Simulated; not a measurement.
# Ionising americium step by step, Am⁷²⁺ to Am⁹⁴⁺

The task here is to estimate one member of a computed series from the others.

Method: non-relativistic Kohn-Sham, LDA (Slater exchange, Perdew-Wang correlation), spin-unpolarised, spherical densities, point nucleus. Code: a radial shooting solver on a logarithmic mesh, Libxc functionals.

**What is computed**

| Item | Value |
| --- | --- |
| element | americium (Z = 95) |
| charges | 72 to 94 |
| first configuration | [Ar] 3d5 |
| last configuration | 1s1 |

Outer shells as boxes (Hund's rule):

Am⁷²⁺
```
[Ar] core
3d [↑ ][↑ ][↑ ][↑ ][↑ ]
```

Am⁹⁴⁺
```
1s [↑ ]
```

Set-up of the first run:

Settings of this run:

```text
Z 95
configuration [Ar] 3d5 4s0 4p0
relativity non-relativistic
functional lda,pw
spin unpolarised
nucleus point
```

Among the steps run: Am⁷²⁺, [Ar] 3d5.

One of the session's tables, all rows but one given; the rest of the session is left out.

It belongs to the step «Am⁷²⁺, [Ar] 3d5». Radial moments (bohr):

```
level      <r>  outermost maximum (interpolated)  90 % within  nodes
   1s  0.01592                            0.0106       0.0283      0
   2s  0.06614                            0.0570        0.101      1
   2p  0.05573                            0.0441       0.0897      0
   3s   0.1577                             0.150        0.228      2
   3p        ?                                 ?            ?      ?
   3d   0.1276                             0.108        0.194      0
   4s   0.2926                             0.296        0.411      3
   4p   0.2855                             0.288        0.405      2
```

**Question.** Estimate the row for 3p.

As computed: <r>: 0.1486; outermost maximum (interpolated): 0.140; 90 % within: 0.219; nodes: 1. In the column «<r>» it lies between 3d (0.1276) and 3s (0.1577).

To keep in mind: Relativity is left out here, which matters for elements this heavy. Spin polarisation and multiplet splitting are left out, so open shells lie too high by an amount that depends on their filling.

Cost: 23 timed runs behind this took 0.01 to 0.05 s of wall time each (median 0.04 s), on one thread (processor not recorded).
